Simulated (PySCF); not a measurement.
# C6H6F4: runs on many settings

Which settings matter for C6H6F4 (`C=CC/C(=C/F)C(F)(F)F`), and how do bad ones show?

Programs: PySCF 2.14.0, with density-fitted response routines of our own. Each step states its level of theory. These are calculated values for one molecule in the gas phase, unless marked as measured. Atoms count from 0, in the outputs and in this text.

## (1) The starting structure

16 atoms, charge 0, multiplicity 1; geometry from: GFN2-xTB.

Bonds of the start (Å): C0–C1 1.32, C1–C2 1.50, C2–C3 1.51, C3–C4 1.33, C4–F5 1.33, C3–C6 1.51, C6–F7 1.33, C6–F8 1.35, C6–F9 1.35, C0–H10 1.08, C0–H11 1.08, C1–H12 1.08, C2–H13 1.09, C2–H14 1.10, C4–H15 1.08.

## (2) Shielding tensors: PBE0/pcSseg-1

The job: settings as JSON, then the geometry in Å.

```
{"job": {"kind": "nmr", "xc": "PBE0", "basis": "pcSseg-1"}, "charge": 0, "multiplicity": 1}
C      2.625552     0.553301     0.082145
C      1.648233    -0.331874     0.115238
C      0.393210    -0.222777    -0.693827
C     -0.849027    -0.063050     0.142647
C     -0.823313     0.164131     1.448219
F     -1.906007     0.312000     2.205826
C     -2.124092    -0.171090    -0.653671
F     -3.242591     0.039521     0.036091
F     -2.243441    -1.389176    -1.218678
F     -2.132146     0.708627    -1.674764
H      2.571912     1.434830    -0.534911
H      3.522624     0.434101     0.664198
H      1.722557    -1.214512     0.735757
H      0.460753     0.627518    -1.379026
H      0.276117    -1.126139    -1.302563
H      0.092060     0.253532     2.015908
```

Method: GIAO PBE0/pcSseg-1 NMR shielding, non-relativistic, gas phase.

Launch:

```sh
OMP_NUM_THREADS=1 python probes_run.py task.json out
```

The driver reads the jobs from task.json and runs them one after another.

Log:

```text
coarse grid: 14584 points
cycle   1  E = -630.6193202777  dE =  1.582e+00  |g| = 9.707e-01  |ddm| = 3.703e+00
cycle   2  E = -630.4719814140  dE =  1.473e-01  |g| = 1.415e+00  |ddm| = 1.395e+00
cycle   3  E = -630.7803189958  dE = -3.083e-01  |g| = 1.002e-01  |ddm| = 8.773e-01
cycle   4  E = -630.7815739389  dE = -1.255e-03  |g| = 6.560e-02  |ddm| = 1.359e-01
cycle   5  E = -630.7825338869  dE = -9.599e-04  |g| = 1.687e-02  |ddm| = 7.029e-02
cycle   6  E = -630.7825954558  dE = -6.157e-05  |g| = 3.366e-03  |ddm| = 1.692e-02
cycle   7  E = -630.7825977504  dE = -2.295e-06  |g| = 1.044e-03  |ddm| = 3.504e-03
final grid: 145896 points
cycle   8  E = -630.8685789593  dE = -6.057e-05  |g| = 8.339e-03  |ddm| = 3.371e-02
cycle   9  E = -630.8685719235  dE =  7.036e-06  |g| = 1.091e-02  |ddm| = 1.450e-02
cycle  10  E = -630.8685940383  dE = -2.211e-05  |g| = 1.317e-03  |ddm| = 8.248e-03
cycle  11  E = -630.8685943361  dE = -2.978e-07  |g| = 3.474e-04  |ddm| = 1.338e-03
cycle  12  E = -630.8685943562  dE = -2.012e-08  |g| = 1.600e-04  |ddm| = 4.434e-04
cycle  13  E = -630.8685943620  dE = -5.804e-09  |g| = 3.653e-05  |ddm| = 1.627e-04
cycle  14  E = -630.8685943623  dE = -2.881e-10  |g| = 9.000e-06  |ddm| = 3.552e-05
converged SCF energy = -630.8685943623

GIAO shielding tensors (ppm)
atom      isotropic    diamagn.    paramagn.     s11        s22        s33       span
  0 C       59.038     253.667    -194.628    -56.604     75.636    158.083    214.688
  1 C       46.686     257.230    -210.544    -74.895     53.773    161.179    236.075
  2 C      151.469     246.358     -94.889    142.531    146.048    165.828     23.297
  3 C       66.116     268.531    -202.415    -23.285     80.299    141.334    164.619
  4 C       26.825     248.728    -221.902    -54.126     55.155     79.447    133.573
  5 F      291.930     468.516    -176.587    169.730    244.480    461.580    291.850
  6 C       54.343     239.401    -185.058     50.772     52.658     59.600      8.828
  7 F      263.254     469.515    -206.261    182.830    265.151    341.782    158.952
  8 F      247.392     473.546    -226.154    162.819    240.061    339.296    176.477
  9 F      245.869     474.693    -228.825    162.160    238.629    336.817    174.657
 10 H       26.052      31.236      -5.184     22.416     25.351     30.389      7.973
 11 H       26.143      28.667      -2.525     22.967     25.313     30.148      7.181
 12 H       25.667      31.948      -6.281     23.463     25.237     28.302      4.839
 13 H       28.676      31.588      -2.912     24.010     29.304     32.713      8.702
 14 H       28.554      30.201      -1.646     23.659     29.368     32.636      8.978
 15 H       25.064      31.512      -6.448     20.683     24.924     29.584      8.901
```

Run time: 69 s. Hardware: 1 thread of Intel Xeon Platinum 8488C, shared host; peak memory 0.83 GiB.

Shifts follow as δ = σ(reference) − σ, with reference shieldings (ppm) from runs at the same level and on the same kind of geometry: 1H TMS 31.72, 13C TMS 186.9, 19F CFCl3 170.9. The references are single molecules in the gas phase, so shifts against H2O, NH3, PH3, H3PO4 or CFCl3 are not on the usual liquid scales and can be off by tens of ppm. Atoms listed in one row are averaged.

| atoms | environment | σ (ppm) | δ (ppm) | δ scaled to CDCl3 |
| --- | --- | --- | --- | --- |
| C4 | alkene CH | 26.8 | 160.1 | 154.3 |
| C1 | alkene CH | 46.7 | 140.2 | 135.0 |
| C6 | CF3 carbon | 54.3 | 132.6 | 127.5 |
| C0 | terminal =CH2 carbon | 59.0 | 127.9 | 122.9 |
| C3 | fully substituted alkene carbon | 66.1 | 120.8 | 116.0 |
| C2 | allylic sp3 CH2 | 151.5 | 35.5 | 32.7 |
| H15 | hydrogen on an alkene CH | 25.06 | 6.65 | 6.38 |
| H12 | hydrogen on an alkene CH | 25.67 | 6.05 | 5.81 |
| H10 | hydrogen on a terminal =CH2 carbon | 26.05 | 5.66 | 5.45 |
| H11 | hydrogen on a terminal =CH2 carbon | 26.14 | 5.57 | 5.36 |
| H13, H14 | hydrogen on an allylic sp3 CH2 | 28.61 | 3.10 | 3.03 |
| F7, F8, F9 | fluorine of a CF3 group | 252.2 | -81.2 | – |
| F5 | vinylic fluorine | 291.9 | -121.0 | – |

The scaled column applies a straight-line fit of computed shieldings to shifts measured in CDCl3, and one for carbons that bear F (root-mean-square error 0.16 ppm for H, 1.9 ppm for C).

Charges from the same density, by scheme (e):

| atoms | Mulliken | IAO | Hirshfeld | ESP fit |
| --- | --- | --- | --- | --- |
| C0 | -0.12 | -0.31 | -0.09 | -0.49 |
| C1 | -0.29 | -0.14 | -0.03 | -0.01 |
| C2 | -0.05 | -0.26 | -0.07 | -0.27 |
| C3 | -0.58 | -0.11 | -0.06 | -0.12 |
| C4 | 0.39 | 0.16 | 0.05 | 0.08 |
| F5 | -0.25 | -0.25 | -0.07 | -0.14 |
| C6 | 0.91 | 0.81 | 0.26 | 0.53 |
| F7, F8, F9 | -0.27 | -0.28 | -0.09 | -0.18 |

Mayer bond orders: C0–C1 1.98, C1–C2 1.04, C2–C3 0.97, C3–C4 1.82, C4–F5 1.00, C3–C6 0.99, C6–F7 1.04, C6–F8 0.99, C6–F9 0.99.

Orbitals, density, ELF and potential are computed afterwards from the orbital file.

Frontier orbitals at PBE0/pcSseg-1, with the share of their density that lies nearest to each atom:

| orbital | energy (eV) | lies on |
| --- | --- | --- |
| HOMO | -8.03 | C3, C4 about 22 % each; C0 14 %; C1 11 % |
| LUMO | -0.42 | C3, C4 about 31 % each; H15 9 %; F5 7 % |

ELF in a plane through or near 9 of the atoms.

Ten even steps from ' ' (0.00) to '@' (1.00):
```
                                                        
                                                        
                                                        
                        ..    ..++++--..                
                      ++@@##  ..##%%##--                
                      %%@@@@%%--##++%%**..              
                      ++@@@@@@::**##%%==                
        **%%**--::==--  ==##--====..    ==++::          
      --@@@@@@%%++####--    ++##**::  ++%%%%##::        
      ++@@@@@@%%==@@%%++----**----%%==****##%%==        
      ..%%@@%%--::%%**##**++@@****%%++::******--        
        ..--++++**##==**--..++++--==::::::......        
          ..::====::  ==%%%%++..  ..::::                
            ......    ::++++--    ......                
                        ....        ..                  
                                                        
                                                        
                                                        
                                                        
                                                        
```
The map spans 12.4 Å across and 10.0 Å up, centred on the molecule. Atoms in the plane (x, y in Å): C0 (-2.7, -0.1), C2 (-0.3, -0.7), C3 (0.8, 0.2), C4 (0.7, 1.5), F5 (1.7, 2.4), C6 (2.2, -0.5), F7 (3.2, 0.4), H11 (-3.6, 0.3), H15 (-0.3, 2.0).

On the surface of density 0.002 e/bohr³ the electrostatic potential runs from -0.76 V near F5 to 1.33 V near H15.

## (3) TDDFT and polarisability: PBE0/def2-SVPD

The job, as its differences from that of step 2:

```diff
@@ -1,2 +1,2 @@
-{"job": {"kind": "nmr", "xc": "PBE0", "basis": "pcSseg-1"}, "charge": 0, "multiplicity": 1}
+{"job": {"kind": "uv", "xc": "PBE0", "basis": "def2-SVPD", "nstates": 6, "ntriplets": 2}, "charge": 0, "multiplicity": 1}
 C      2.625552     0.553301     0.082145
```

Method: TDDFT PBE0/def2-SVPD, vertical, gas phase, core orbitals frozen in the response.

Log:

```text
coarse grid: 14584 points
cycle   1  E = -630.2491761853  dE =  1.509e+00  |g| = 9.115e-01  |ddm| = 6.521e+00
cycle   2  E = -630.1161553641  dE =  1.330e-01  |g| = 1.312e+00  |ddm| = 2.707e+00
cycle   3  E = -630.3998345833  dE = -2.837e-01  |g| = 9.800e-02  |ddm| = 1.546e+00
cycle   4  E = -630.4011308470  dE = -1.296e-03  |g| = 5.904e-02  |ddm| = 2.394e-01
cycle   5  E = -630.4019198646  dE = -7.890e-04  |g| = 1.650e-02  |ddm| = 1.165e-01
cycle   6  E = -630.4019817145  dE = -6.185e-05  |g| = 3.276e-03  |ddm| = 3.362e-02
cycle   7  E = -630.4019840075  dE = -2.293e-06  |g| = 9.320e-04  |ddm| = 6.856e-03
final grid: 145896 points
cycle   8  E = -630.4889752033  dE = -5.533e-05  |g| = 8.544e-03  |ddm| = 2.282e-01
cycle   9  E = -630.4889663234  dE =  8.880e-06  |g| = 1.136e-02  |ddm| = 3.210e-02
cycle  10  E = -630.4889909641  dE = -2.464e-05  |g| = 1.285e-03  |ddm| = 1.449e-02
cycle  11  E = -630.4889912835  dE = -3.194e-07  |g| = 3.209e-04  |ddm| = 2.156e-03
cycle  12  E = -630.4889913022  dE = -1.870e-08  |g| = 1.515e-04  |ddm| = 8.680e-04
cycle  13  E = -630.4889913077  dE = -5.473e-09  |g| = 3.481e-05  |ddm| = 3.312e-04
cycle  14  E = -630.4889913079  dE = -2.683e-10  |g| = 9.948e-06  |ddm| = 8.494e-05
converged SCF energy = -630.4889913079

Static polarisability (au): isotropic 74.919, principal 60.038 76.050 88.669

Singlet excitations
state   eV       nm        f      main configurations
  1   6.4687    191.7   0.01098   H->L 0.59, H-1->L 0.40
  2   6.7755    183.0   0.02052   H->L+1 0.61, H-1->L+1 0.37
  3   7.2795    170.3   0.22595   H-1->L 0.50, H->L 0.36
  4   7.5080    165.1   0.03157   H->L+2 0.86
  5   7.6680    161.7   0.07818   H-1->L+2 0.57, H->L+3 0.18
  6   7.6981    161.1   0.40267   H-1->L+1 0.50, H->L+1 0.32

Triplet excitations (Tamm-Dancoff, eV): 4.3426 4.4855
```

It took 1.9 min on 1 thread of Intel Xeon Platinum 8488C, shared host; peak memory 1.1 GiB.

The orbitals next to the gap, with their largest atomic shares:

| orbital | eV | atoms |
| --- | --- | --- |
| HOMO−3 | -10.94 | F5 14 %, C1 10 %, C3 10 % |
| HOMO−2 | -10.19 | C1 20 %, C0 16 %, C2 14 % |
| HOMO−1 | -8.28 | C1 20 %, C0 20 %, C3 19 % |
| HOMO | -8.08 | C0 19 %, C3 18 %, C1 18 % |
| LUMO | -0.55 | C4 35 %, C3 28 %, F5 9 % |
| LUMO+1 | -0.24 | C0 35 %, C1 34 %, H10 7 % |
| LUMO+2 | 0.64 | C4 19 %, C0 13 %, C1 9 % |

With each of the 6 states as a Gaussian band of 0.4 eV half-width at 1/e, the curve within the window shown has maxima at 163 nm (ε 24,000) L/(mol cm). Beyond the last state computed it falls off for lack of states. The curve at chosen wavelengths:

```csv
nm,ε (L/mol/cm)
155,11540
157,16391
159,20669
162,24217
164,24278
166,22814
168,20354
171,15859
173,12832
175,10044
177,7634
180,4869
182,3581
184,2663
186,2026
189,1412
191,1135
193,917
195,736
198,513
200,392
202,292
204,211
207,123
209,83
211,55
```

Leading natural transition orbitals of singlet state 6: the hole lies on C0, C1 about 34 % each; the particle on C0, C1 about 20 % each; H10, H11 about 14 % each; H12, H14 about 7 % each.

Leading natural transition orbitals of singlet state 1: the hole lies on C0, C1 about 35 % each; the particle on C3, C4 about 31 % each; H15 12 %; F5 6 %.

Ground-state properties from the same run:

| property | computed |
| --- | --- |
| dipole moment (D) | 3.27 |
| polarisability (Å³) | 11.10 |
| HOMO–LUMO gap (eV) | 7.52 |
| −ε(HOMO) (eV) | 8.08 |

## (4) Excited states and response: HSE06/cc-pVDZ

The job, as its differences from that of step 3:

```diff
@@ -1,2 +1,2 @@
-{"job": {"kind": "uv", "xc": "PBE0", "basis": "def2-SVPD", "nstates": 6, "ntriplets": 2}, "charge": 0, "multiplicity": 1}
+{"job": {"kind": "uv", "xc": "HSE06", "basis": "cc-pVDZ", "nstates": 1, "ntriplets": 2, "tda": false, "scf": {"max_cycle": 75}}, "charge": 0, "multiplicity": 3}
 C      2.625552     0.553301     0.082145
```

Level: HSE06/cc-pVDZ.

Log:

```text
NotImplementedError: this response code serves closed shells only; the SCF ended at -630.85267778 Eh with <S^2> = 2.0079
```

Wall time 3.1 min (1 thread of Intel Xeon Platinum 8488C, shared host); peak memory 0.72 GiB.

Diagnosis: The input makes an open shell, and this response code serves closed shells alone. The remedy is to restore the closed-shell charge and spin, or use an unrestricted response code.

## (5) Shielding tensors: LDA/pcSseg-1

The job, as its differences from that of step 4:

```diff
@@ -1,2 +1,2 @@
-{"job": {"kind": "uv", "xc": "HSE06", "basis": "cc-pVDZ", "nstates": 1, "ntriplets": 2, "tda": false, "scf": {"max_cycle": 75}}, "charge": 0, "multiplicity": 3}
+{"job": {"kind": "nmr", "xc": "LDA", "basis": "pcSseg-1", "pop": false, "scf": {"diis": false, "max_cycle": 66}}, "charge": 0, "multiplicity": 1}
 C      2.625552     0.553301     0.082145
```

With the program's defaults for keys left out, this is: GIAO LDA/pcSseg-1 NMR shielding, non-relativistic, gas phase.

Log:

```text
final grid: 145896 points
cycle   1  E = -626.7115318722  dE =  1.346e+00  |g| = 9.808e-01  |ddm| = 3.783e+00
cycle   2  E = -626.3376973483  dE =  3.738e-01  |g| = 1.825e+00  |ddm| = 1.888e+00
cycle   3  E = -625.4690783366  dE =  8.686e-01  |g| = 2.921e+00  |ddm| = 2.835e+00
cycle   4  E = -620.2832509187  dE =  5.186e+00  |g| = 6.311e+00  |ddm| = 6.939e+00
cycle   5  E = -601.7840211870  dE =  1.850e+01  |g| = 9.205e+00  |ddm| = 1.265e+01
cycle   6  E = -480.6313315153  dE =  1.212e+02  |g| = 2.528e+01  |ddm| = 4.906e+01
cycle   7  E = -285.9409126023  dE =  1.947e+02  |g| = 2.578e+01  |ddm| = 1.103e+02
cycle   8  E = -245.2359913139  dE =  4.070e+01  |g| = 2.640e+01  |ddm| = 1.041e+02
cycle   9  E = -200.7856455081  dE =  4.445e+01  |g| = 2.785e+01  |ddm| = 4.227e+01
cycle  10  E = -248.0096745578  dE = -4.722e+01  |g| = 2.762e+01  |ddm| = 4.085e+01
[... 46 cycles left out ...]
cycle  57  E = -202.9262685337  dE =  4.478e+01  |g| = 2.759e+01  |ddm| = 3.860e+01
cycle  58  E = -247.7086007562  dE = -4.478e+01  |g| = 2.768e+01  |ddm| = 3.860e+01
cycle  59  E = -202.9262685337  dE =  4.478e+01  |g| = 2.759e+01  |ddm| = 3.860e+01
cycle  60  E = -247.7086007562  dE = -4.478e+01  |g| = 2.768e+01  |ddm| = 3.860e+01
cycle  61  E = -202.9262685337  dE =  4.478e+01  |g| = 2.759e+01  |ddm| = 3.860e+01
cycle  62  E = -247.7086007562  dE = -4.478e+01  |g| = 2.768e+01  |ddm| = 3.860e+01
cycle  63  E = -202.9262685337  dE =  4.478e+01  |g| = 2.759e+01  |ddm| = 3.860e+01
cycle  64  E = -247.7086007562  dE = -4.478e+01  |g| = 2.768e+01  |ddm| = 3.860e+01
cycle  65  E = -202.9262685337  dE =  4.478e+01  |g| = 2.759e+01  |ddm| = 3.860e+01
cycle  66  E = -247.7086007562  dE = -4.478e+01  |g| = 2.768e+01  |ddm| = 3.860e+01
SCF not converged, last energy = -247.7086007562
```

Wall time 2.8 min (1 thread of Intel Xeon Platinum 8488C, shared host); peak memory 0.69 GiB.

Why it failed: The SCF swings between two densities 44.78 Eh apart: plain iteration without DIIS overshoots. The remedy is to turn DIIS on. Numbers printed on the way are no properties of the molecule.

[end of part 1 of 2]
